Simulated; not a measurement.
# Dy3Be2Se: one candidate of a structure search, part 4 of 4

The task: take a trial cell of Dy3Be2Se to zero force and stress.

DFT PBE, scalar-relativistic, plane waves, PAW; 4f electrons in the core of a trivalent norm-conserving potential.

### 5 Full relaxation

The end of the coarse run is made exact in the group found at a tolerance of 0.06 Å and reduced to its primitive cell.

input.yaml reads:

```yaml
crystal:
  lattice:
    - [5.0551334112, 0.0, 0.0]
    - [-2.5275667056, 4.3778739536, 0.0]
    - [0.0, 0.0, 5.6554127826]
  atoms:
    - { symbol: Dy, position: [0.3333333333, 0.6666666667, 0.0] }
    - { symbol: Dy, position: [0.6666666667, 0.3333333333, 0.0] }
    - { symbol: Dy, position: [0.0, 0.0, 0.5] }
    - { symbol: Be, position: [0.3333333333, 0.6666666667, 0.5] }
    - { symbol: Be, position: [0.6666666667, 0.3333333333, 0.5] }
    - { symbol: Se, position: [0.0, 0.0, 0.0] }
basis:
  ecutwfc: 630
kpoints:
  mp_grid: { grid: [12, 12, 8] }
hamiltonian:
  xc: pbe
  pseudopotentials:
    kind: paw
    paw: { Dy: "pseudopotentials/pbe/nc/lanthanide_3plus/Dy.nc.paw" }
scf:
  occupations: { method: gaussian, width: 0.1 }
output:
  forces: true
  stress: true
  eigenvalues: true
  write_density: true
  write_potential: true
  elf: true
  volumetric_format: npy
relax:
  adjacent_minimum: "off"
  f_tol: 0.01
  max_steps: 80
  cell: { stress_tol: 0.05 }
```

The run is started by

```sh
dft run input.yaml --threads 1 --pin off --max-ram 2560MiB --backend cpu --events-out ev --progress --plain --runs-dir out
```

The log of the run:

```text
Warning: RAYON_NUM_THREADS=1 ignored (pool sized by the plan → 1); use --threads N
Dy: read from a norm-conserving record beside PAW files; such a site has no one-centre terms, and under a hybrid no exact exchange with its core (scaled_semilocal), whatever hamiltonian.pseudopotentials.frozen_core_exchange says
Engine: dft, x86_64-unknown-linux-gnu
Pseudopotentials: kind: paw
Pseudopotential: Dy, nc, valence charge 11, recommended cutoff 625.861884 eV (normal), <dir>
Pseudopotential: Be, paw, valence charge 2, recommended cutoff 420 eV (normal), Be.paw
Pseudopotential: Se, paw, valence charge 16, recommended cutoff 420 eV (normal), Se.paw
Functional definition: PBE
  parameter kappa = 0.804
  parameter beta = 0.06672455060314922
  exchange = pbe_x(kappa = kappa, mu = beta*pi^2/3)
  correlation = pbe_c(beta = beta)
Crystal: 6 atoms, lattice volume = 125.158 Å³
Basis set: ecut = 630 eV, 4517 PW (Γ), exchange–correlation on 90×90×96 points (8 copies of the dense FFT grid, shifted against one another)
Bands: 33, of which v1, the nominal top of the filled ones, is band 27 counted from 1 (26 counted from 0)
Symmetry: 24 space group operations
Space group: P6/mmm (ITA 191), of the structure as read, at distance tolerance 5.0e-5 Å
k-points: 95 of 1152
Non-local potential: Dy, projectors of the file, l = 0: 2, l = 1: 2, l = 2: 2, l = 3: 1
Non-local potential: Be, projectors of the file, l = 0: 2, l = 1: 2, l = 2: 1
Non-local potential: Se, projectors of the file, l = 0: 2, l = 1: 2, l = 2: 3, l = 3: 1
PAW form: soft (Blöchl's): semilocal exchange-correlation on the pseudo side does not see the compensation charge
PAW one-centre angular grid: Be, 110 points (default); XC on 64 Gauss nodes
PAW one-centre angular grid: Se, 590 points (default); XC on 64 Gauss nodes
Initial density: superposition of atomic densities (chi_scale 0.1, normalization cell, long waves kept (reshape's long-wave potential 0.01 eV rms))
Initial wavefunctions: pseudopotential atomic-orbital guess
Functional: x = pbe(κ = 0.804, μ = 0.2195149727645171), c = pbe(β = 0.06672455060314922)
SCF iter   1: F=—  HF=-9203.315361 eV  |F-HF|=—  |Δ(HF+E_count)|=         —  Δρ=6.56e-2  dr2=1.59e1  ethr=3.10e-3  ⟨swp⟩=10.6  Hψ=17867  notcnv=0
preconditioner: auto → Kerker (q_TF=auto, 2.364 Å⁻¹)  [metal: Δε(μ)=0.001 eV  Ē_g=4.836 eV  σ=0.100 eV  W_gap=0.01  n_scr=22 (ndim 8)  ℏωp=14.5 eV  f_vac=0.000  D(μ)=3.79/eV (n_scr^D=22)]
SCF iter   2: F=—  HF=-9199.982301 eV  |F-HF|=—  |Δ(HF+E_count)|=    3.33e0  Δρ=3.16e-2  dr2=4.17e0  ethr=3.10e-3  ⟨swp⟩=4.1  Hψ=8117  notcnv=0  defer=102
SCF iter   3: F=—  HF=-9198.706411 eV  |F-HF|=—  |Δ(HF+E_count)|=    1.28e0  Δρ=1.06e-2  dr2=3.64e-1  ethr=3.10e-3  ⟨swp⟩=4.1  Hψ=7868  notcnv=0  defer=97
SCF iter   4: F=—  HF=-9198.589558 eV  |F-HF|=—  |Δ(HF+E_count)|=   1.17e-1  Δρ=4.83e-3  dr2=2.97e-2  ethr=6.87e-4  ⟨swp⟩=3.6  Hψ=7609  notcnv=0  defer=103
SCF iter   5: F=—  HF=-9198.583032 eV  |F-HF|=—  |Δ(HF+E_count)|=   6.53e-3  Δρ=9.97e-4  dr2=1.94e-3  ethr=5.61e-5  ⟨swp⟩=2.6  Hψ=5103  notcnv=0  defer=101
SCF iter   6: F=—  HF=-9198.582708 eV  |F-HF|=—  |Δ(HF+E_count)|=   3.24e-4  Δρ=2.75e-4  dr2=9.71e-5  ethr=3.66e-6  ⟨swp⟩=2.4  Hψ=5927  notcnv=0  defer=101
SCF iter   7: F=—  HF=-9198.582801 eV  |F-HF|=—  |Δ(HF+E_count)|=   9.31e-5  Δρ=3.85e-5  dr2=2.56e-6  ethr=1.83e-7  ⟨swp⟩=2.6  Hψ=6083  notcnv=0  defer=101
SCF iter   8: F=-9198.582801 eV  HF=-9198.582801 eV  |F-HF|=3.72e-8  |Δ(HF+E_count)|=   6.85e-7  Δρ=6.84e-6  dr2=8.73e-8  ethr=1.89e-10  ⟨swp⟩=23.5  Hψ=35579  notcnv=0
SCF 1 converged in 8 iterations: F = -9198.582801 eV  dr2 = 8.73e-8
relax step   1: F+E_penalty+E_count = -9198.58280062 eV  Δ(F+E_penalty+E_count) = +0.000e0 eV  max|allowed force component| = 5.628e-17 eV/Å  Δτ_max = 0.0000 Å  P = -0.021 GPa  Ω = 125.158 Å³  (8 SCF iters, dr2 threshold 1.00e-7 eV, accepted)
Crystal: 6 atoms, lattice volume = 125.080 Å³
Initial density: handed on by an earlier stage of this run
Initial wavefunctions: those handed on with the density
iter 1 solved again at ethr=1.53e-7 eV; its pass at ethr=3.10e-3 eV (dr2=8.11e-5 eV) is discarded
SCF iter   1: F=—  HF=-9198.582746 eV  |F-HF|=—  |Δ(HF+E_count)|=         —  Δρ=2.28e-4  dr2=1.30e-4  ethr=1.53e-7  ⟨swp⟩=3.2  Hψ=19478  notcnv=0
preconditioner: auto → Kerker (q_TF=auto, 2.365 Å⁻¹)  [metal: Δε(μ)=0.017 eV  Ē_g=4.503 eV  σ=0.100 eV  W_gap=0.10  n_scr=22 (ndim 8)  ℏωp=13.7 eV  f_vac=0.000  D(μ)=3.05/eV (n_scr^D=20)]
SCF iter   2: F=—  HF=-9198.582722 eV  |F-HF|=—  |Δ(HF+E_count)|=   2.36e-5  Δρ=1.35e-4  dr2=4.27e-5  ethr=1.53e-7  ⟨swp⟩=1.1  Hψ=3145  notcnv=0
SCF iter   3: F=—  HF=-9198.582718 eV  |F-HF|=—  |Δ(HF+E_count)|=   4.93e-6  Δρ=2.34e-5  dr2=1.39e-6  ethr=8.06e-8  ⟨swp⟩=2.6  Hψ=4669  notcnv=0
SCF iter   4: F=—  HF=-9198.582826 eV  |F-HF|=—  |Δ(HF+E_count)|=   1.09e-4  Δρ=8.50e-6  dr2=1.55e-7  ethr=2.62e-9  ⟨swp⟩=2.9  Hψ=6391  notcnv=0
SCF iter   5: F=—  HF=-9198.582826 eV  |F-HF|=—  |Δ(HF+E_count)|=   5.41e-8  Δρ=3.54e-6  dr2=2.82e-8  ethr=3.76e-11  ⟨swp⟩=16.8  Hψ=27607  notcnv=0
SCF iter   6: F=-9198.582826 eV  HF=-9198.582826 eV  |F-HF|=5.76e-9  |Δ(HF+E_count)|=   4.54e-9  Δρ=1.46e-6  dr2=5.31e-9  ethr=3.76e-11  ⟨swp⟩=11.8  Hψ=21536  notcnv=0
SCF 2 converged in 6 iterations: F = -9198.582826 eV  dr2 = 5.31e-9
relax step   2: F+E_penalty+E_count = -9198.58282606 eV  Δ(F+E_penalty+E_count) = -2.544e-5 eV  max|allowed force component| = 3.778e-17 eV/Å  Δτ_max = 0.0000 Å  P = +0.011 GPa  Ω = 125.080 Å³  energy of the carried Pulay correction = +3.799e-5 eV  (6 SCF iters, dr2 threshold 1.99e-8 eV, rejected (line search))
Crystal: 6 atoms, lattice volume = 125.109 Å³
iter 1 solved again at ethr=4.21e-8 eV; its pass at ethr=3.10e-3 eV (dr2=2.23e-5 eV) is discarded
SCF iter   1: F=—  HF=-9198.582761 eV  |F-HF|=—  |Δ(HF+E_count)|=         —  Δρ=1.21e-4  dr2=3.60e-5  ethr=4.21e-8  ⟨swp⟩=3.2  Hψ=19477  notcnv=0
preconditioner: auto → Kerker (q_TF=auto, 2.364 Å⁻¹)  [metal: Δε(μ)=0.016 eV  Ē_g=4.503 eV  σ=0.100 eV  W_gap=0.09  n_scr=22 (ndim 8)  ℏωp=13.7 eV  f_vac=0.000  D(μ)=3.07/eV (n_scr^D=20)]
SCF iter   2: F=—  HF=-9198.582771 eV  |F-HF|=—  |Δ(HF+E_count)|=   1.02e-5  Δρ=7.18e-5  dr2=1.19e-5  ethr=4.21e-8  ⟨swp⟩=1.1  Hψ=3144  notcnv=0
SCF iter   3: F=—  HF=-9198.582762 eV  |F-HF|=—  |Δ(HF+E_count)|=   9.87e-6  Δρ=1.20e-5  dr2=3.73e-7  ethr=2.24e-8  ⟨swp⟩=2.6  Hψ=4660  notcnv=0
SCF iter   4: F=—  HF=-9198.582868 eV  |F-HF|=—  |Δ(HF+E_count)|=   1.06e-4  Δρ=4.32e-6  dr2=3.98e-8  ethr=7.03e-10  ⟨swp⟩=3.0  Hψ=6450  notcnv=0
SCF iter   5: F=—  HF=-9198.582868 eV  |F-HF|=—  |Δ(HF+E_count)|=   1.39e-8  Δρ=1.83e-6  dr2=7.42e-9  ethr=7.50e-11  ⟨swp⟩=2.4  Hψ=5848  notcnv=0
SCF iter   6: F=—  HF=-9198.582868 eV  |F-HF|=—  |Δ(HF+E_count)|=   1.28e-9  Δρ=7.43e-7  dr2=1.32e-9  ethr=1.40e-11  ⟨swp⟩=3.0  Hψ=6596  notcnv=0
SCF iter   7: F=—  HF=-9198.582868 eV  |F-HF|=—  |Δ(HF+E_count)|=  4.27e-10  Δρ=1.85e-7  dr2=7.32e-11  ethr=2.50e-12  ⟨swp⟩=2.4  Hψ=5935  notcnv=0
SCF iter   8: F=-9198.582868 eV  HF=-9198.582868 eV  |F-HF|=7.28e-12  |Δ(HF+E_count)|=  2.91e-11  Δρ=4.63e-8  dr2=4.80e-12  ethr=1.00e-12  ⟨swp⟩=11.2  Hψ=19158  notcnv=0
SCF 3 converged in 8 iterations: F = -9198.582868 eV  dr2 = 4.80e-12
relax step   3: F+E_penalty+E_count = -9198.58286775 eV  Δ(F+E_penalty+E_count) = -6.713e-5 eV  max|allowed force component| = 1.301e-16 eV/Å  Δτ_max = 0.0000 Å  P = +0.001 GPa  Ω = 125.109 Å³  energy of the carried Pulay correction = +2.402e-5 eV  (8 SCF iters, accepted)
Initial wavefunctions: pseudopotential atomic-orbital guess (no wavefunctions were taken with the density)
iter 1 solved again at ethr=2.31e-7 eV; its pass at ethr=3.10e-3 eV (dr2=1.22e-4 eV) is discarded
SCF iter   1: F=—  HF=-9198.582723 eV  |F-HF|=—  |Δ(HF+E_count)|=         —  Δρ=1.84e-5  dr2=7.37e-9  ethr=2.31e-7  ⟨swp⟩=5.5  Hψ=30469  notcnv=0
eigensolver tolerance schedule: the retry pair's looser diagonalisation over-reported the residual by 16569.19 of it (diagonalisation noise at an unbounded share of the residual, at the tolerance the schedule requests for it); recorded, not acted on — ethr = c·dr2/N_el stays at c = 1.0e-1
preconditioner: auto → Kerker (q_TF=auto, 2.364 Å⁻¹)  [metal: Δε(μ)=0.017 eV  Ē_g=4.502 eV  σ=0.100 eV  W_gap=0.09  n_scr=22 (ndim 8)  ℏωp=13.7 eV  f_vac=0.000  D(μ)=3.06/eV (n_scr^D=20)]
SCF iter   2: F=—  HF=-9198.582841 eV  |F-HF|=—  |Δ(HF+E_count)|=   1.18e-4  Δρ=9.26e-6  dr2=1.76e-9  ethr=1.39e-11  ⟨swp⟩=5.5  Hψ=9825  notcnv=0
SCF iter   3: F=—  HF=-9198.582841 eV  |F-HF|=—  |Δ(HF+E_count)|=   6.20e-7  Δρ=2.75e-6  dr2=1.59e-10  ethr=3.32e-12  ⟨swp⟩=2.1  Hψ=5730  notcnv=0
SCF iter   4: F=-9198.582841 eV  HF=-9198.582841 eV  |F-HF|=3.29e-10  |Δ(HF+E_count)|=   5.95e-8  Δρ=2.16e-7  dr2=2.93e-12  ethr=1.00e-12  ⟨swp⟩=14.3  Hψ=20478  notcnv=0
SCF 4 converged in 4 iterations: F = -9198.582841 eV  dr2 = 2.93e-12
relax step   4: F+E_penalty+E_count = -9198.58284141 eV  Δ(F+E_penalty+E_count) = +2.634e-5 eV  max|allowed force component| = 7.401e-17 eV/Å  Δτ_max = 0.0000 Å  P = +0.000 GPa  Ω = 125.109 Å³  stress off target by 9.35e-4 GPa  SCF on the basis re-selected at this cell (its energy is not comparable with the rows above)  (4 SCF iters)
basis re-selected at this cell: Δ(F+E_penalty+E_count) = +2.634e-5 eV, ΔP = -0.000 GPa vs the last step (what re-selecting the basis moved, of the pressure what is left beyond the Pulay correction that the steps carried, after the strain that the cell walked since its last selection, with what the two solves' SCF thresholds leave and, on support functions, any second-order correction that the steps lacked; it is no measure of the basis error at this ecutwfc). This SCF's stress stands 9.35e-4 GPa from its target on what of the cell is left free (relax.cell.stress_tol is 5.00e-2 GPa) and its largest allowed force component is 7.40e-17 eV/Å (relax.f_tol is 1.00e-2 eV/Å): within both
SCF converged after 4 iterations
Free energy (F): -9198.582841 eV
Harris-Foulkes:  -9198.582841 eV  (|F-HF|=3.29e-10)
Internal energy: -9198.567532 eV  (E = F + TS)
E sigma→0 (E₀):  -9198.575187 eV
Entropy (-TS):   -0.015310 eV (-2.552 meV/atom)
Fermi energy:    11.072967 eV
--- Per-component energies (eV) ---
  E_band       = -700.308369
  E_kinetic    = 1025.744444
  E_local      = -4806.254456  (includes V_loc(G=0)·N_el)
  E_nonlocal   = -514.827019
  E_hartree    = 2061.664800
  E_xc         = -1037.688702
  E_vxc        = -743.770828  (∫ρ·V_xc dr)
  E_paw        = -2030.742862  (= ΣΔE_a)
  E_vpaw       = 215.469877  (= ΣTr[D̂ρ^β])
  E_aug_tail   = -0.000075  (compensation charges beyond the density's cutoff)
  E_ewald      = -3896.463662
  E_smearing   = -0.015310  (= −TS)
  E_closure    = 0.000000  (closes the sum)
  Σ components = -9198.582841   (vs F -9198.582841, Δ=0.00e0)
--- Forces (eV/Å), atoms counted from 1 ---
  atom   1  Dy     0.00000000     0.00000000     0.00000000
  atom   2  Dy    -0.00000000    -0.00000000    -0.00000000
  atom   3  Dy     0.00000000     0.00000000     0.00000000
  atom   4  Be     0.00000000    -0.00000000     0.00000000
  atom   5  Be    -0.00000000     0.00000000     0.00000000
  atom   6  Se     0.00000000     0.00000000     0.00000000
  max |Σ_I F_I| component: 1.39e-17 eV/Å
--- Stress (GPa, compression-positive) ---
       -0.000351      -0.000000       0.000000
       -0.000000      -0.000351       0.000000
        0.000000       0.000000       0.000935
  P = ⅓ Tr σ = 0.0001 GPa (0.001 kbar)
--- Band table (eV; the first three rows and the last of 95) ---
  k-point 0: bands = ["-38.0663", "-38.0663", "-38.0476", "-38.0393", "-38.0393", "-36.7999", "-36.7580", "-36.5144", "-13.3121", "-13.3121", "-12.6839", "-12.5487", "-12.5487", "-12.4586", "-12.1482", "-12.1179", "-12.1179", "-3.7678", "5.1839", "5.8910", "5.8910", "6.9485", "9.5001", "9.5001", "10.8286", "11.0327", "11.2813", "11.2813", "11.4452", "11.4452", "11.5106", "13.1041", "13.1041"]
  k-point 1: bands = ["-38.0663", "-38.0663", "-38.0474", "-38.0393", "-38.0393", "-36.7997", "-36.7584", "-36.5144", "-13.3121", "-13.3121", "-12.6799", "-12.5480", "-12.5480", "-12.4668", "-12.1481", "-12.1186", "-12.1186", "-3.7310", "5.1981", "5.8709", "5.8709", "6.8146", "9.3703", "9.3703", "10.7714", "10.9137", "11.1379", "11.5182", "11.5182", "11.5486", "11.5486", "13.1054", "13.1054"]
  k-point 2: bands = ["-38.0663", "-38.0663", "-38.0471", "-38.0393", "-38.0393", "-36.7992", "-36.7593", "-36.5144", "-13.3120", "-13.3120", "-12.6687", "-12.5461", "-12.5461", "-12.4880", "-12.1478", "-12.1205", "-12.1205", "-3.6399", "5.1677", "5.8237", "5.8237", "6.6442", "9.1316", "9.1316", "9.7422", "11.1660", "11.2204", "11.8213", "11.8213", "12.0476", "12.0476", "13.1098", "13.1098"]
  k-point 94: bands = ["-38.0667", "-38.0667", "-38.0460", "-38.0393", "-38.0393", "-36.7604", "-36.6581", "-36.6581", "-13.5659", "-12.7339", "-12.7339", "-12.6232", "-12.5702", "-12.5702", "-12.3203", "-12.3203", "-11.8850", "-3.1760", "5.2648", "5.8801", "5.8801", "7.6935", "7.6935", "8.9558", "9.7938", "9.7938", "10.8489", "10.9049", "10.9049", "11.6266", "11.6266", "13.1315", "14.2322"]
--- Relaxed structure (3 steps of the walk, 2 accepted, 1 SCFs on fresh bases) ---
  F+E_penalty+E_count = -9198.58284141 eV   max|allowed force component| = 7.401e-17 eV/Å   (the final SCF, on the basis selected at the relaxed cell)
  cell:  # Å, volume = 125.1092 Å³
    - [5.052890701276909, 0.0, 0.0]
    - [-2.5264453506384545, 4.37593170985197, 0.0]
    - [0.0, 0.0, 5.658206654957339]
  atoms:
    - { symbol: Dy, position: [0.33333333333333337, 0.6666666666666667, 0.0] }
    - { symbol: Dy, position: [0.6666666666666665, 0.33333333333333337, 0.0] }
    - { symbol: Dy, position: [-3.9954235217307694e-35, -3.7576805048818007e-35, 0.5] }
    - { symbol: Be, position: [0.33333333333333337, 0.6666666666666667, 0.5] }
    - { symbol: Be, position: [0.6666666666666665, 0.33333333333333337, 0.5] }
    - { symbol: Se, position: [1.6737621528755037e-35, 5.040790921182903e-35, 0.0] }
```

It took 8.8 min on 1 thread of Intel Xeon at 2.50GHz (Skylake/Cascade Lake), shared host; peak memory 0.81 GiB.

Relaxation path:

```
step  E - E(step 1) (eV/cell)  largest force component (eV/Å)  pressure (GPa)  volume (Å³)
   1                   0.0000                          0.0000           -0.02       125.16
   2                   0.0000                          0.0000            0.01       125.08
   3                  -0.0001                          0.0000            0.00       125.11
   4                   0.0000                          0.0000            0.00       125.11
```

Step 1 is the start. Step 4 repeats the geometry before it on a plane-wave basis chosen anew for that cell, so its energy need not be comparable with the rows above. Step 2 was tried and not accepted.

|  | before | after | change |
| --- | --- | --- | --- |
| a (Å) | 5.055 | 5.053 | 0.0 % |
| b (Å) | 5.055 | 5.053 | 0.0 % |
| c (Å) | 5.655 | 5.658 | 0.0 % |
| volume (Å³/atom) | 20.86 | 20.85 | 0.0 % |
| shortest distance (Å) | 2.828 | 2.829 | 0.0 % |
| space group (0.01 Å) | P6/mmm | P6/mmm | same |

The run keeps the 24 symmetry operations of the start, so it could not have lowered the symmetry.

Density in a lattice plane of the grid's cell (edges 5.05 and 5.05 Å, at 0.000 of the third edge), which holds Dy and Se.

Ten even steps from '0' (0.16 e/Å³) to '9' (45.38 e/Å³):
```
520000000000000000000025
100000000000000000000012
000000000000000000000000
000000000000000000000000
000000000000000000000000
000000000000000000000000
000000000000000000000000
000000000000000000000000
000000000000000000000000
000000000000000000000000
000000000000000000000000
000000000000000000000000
000000000000000000000000
000000000000000000000000
000000000000000000000000
000000000000000000000000
000000000000000000000000
121000000000000000000000
552000000000000000000002
962000000000000000000026
```
Columns run along the first of these edges and rows up along the second, over one cell in 24 and 20 even steps from the bottom left corner. Atoms in the plane (fractional): Dy at (0.33, 0.67), Dy at (0.67, 0.33), Se at (0.00, 0.00).

ELF in the same plane.

Ten even steps from '0' (0.03) to '9' (0.85):
```
247887521111111135788742
678874212455431125888765
888641247899852125888888
886312689999973125788888
753136997679972125777877
421269841169962124455555
211599610289831122211122
113799645898411111222111
013799999984101235665321
013689998631013689998631
012356653210148999999731
111122211111489854699731
222111222113898201699511
455555442126996114896212
777877752127997679963135
888888752137999998621368
888888852125899874214688
656788852113455421247887
224788753111111112578874
014788742110001124788741
```
Columns run along the first of these edges and rows up along the second, over one cell in 24 and 20 even steps from the bottom left corner. Atoms in the plane (fractional): Dy at (0.33, 0.67), Dy at (0.67, 0.33), Se at (0.00, 0.00).

Both are smooth fields of the valence electrons: close to the nuclei they are not physical.

Maxima of ELF outside the ion cores: 0.81 in the shell around Se, 0.8 Å from Se; 0.74 on the Be–Be line, 1.5 Å from Be.

### 6 Summary of results

What follows sums up all 4 parts. Changes of volume or cell count from the first structure of part 1.

```
                              quantity                                                                       value
symmetry at the end (tolerance 0.05 Å)                                                space group P6/mmm (No. 191)
                     conventional cell  a = 5.053 Å, b = 5.053 Å, c = 5.658 Å, α = 90.00°, β = 90.00°, γ = 120.00°
                                volume                                                               20.85 Å³/atom
              energy over the elements                                                               -0.09 eV/atom
                       gap on the mesh                                                                none (metal)
```

What this shows: The symmetry goes from space group P6mm (No. 183) to space group P6/mmm (No. 191), and the volume per atom shrinks by 8.8 % from the first guess. A negative formation energy is needed for stability but isn't enough; other structures and compounds were not set against it here. No finished test with a distortion of lower symmetry is shown, so the end may be a saddle point. The runs treat Dy without spin-orbit coupling. Spin polarisation is off in the runs that give these values; a magnetic solution could lie lower. The lanthanide's 4f electrons sit in the core of its potential, so it is trivalent by construction and shows no f bands or moments.

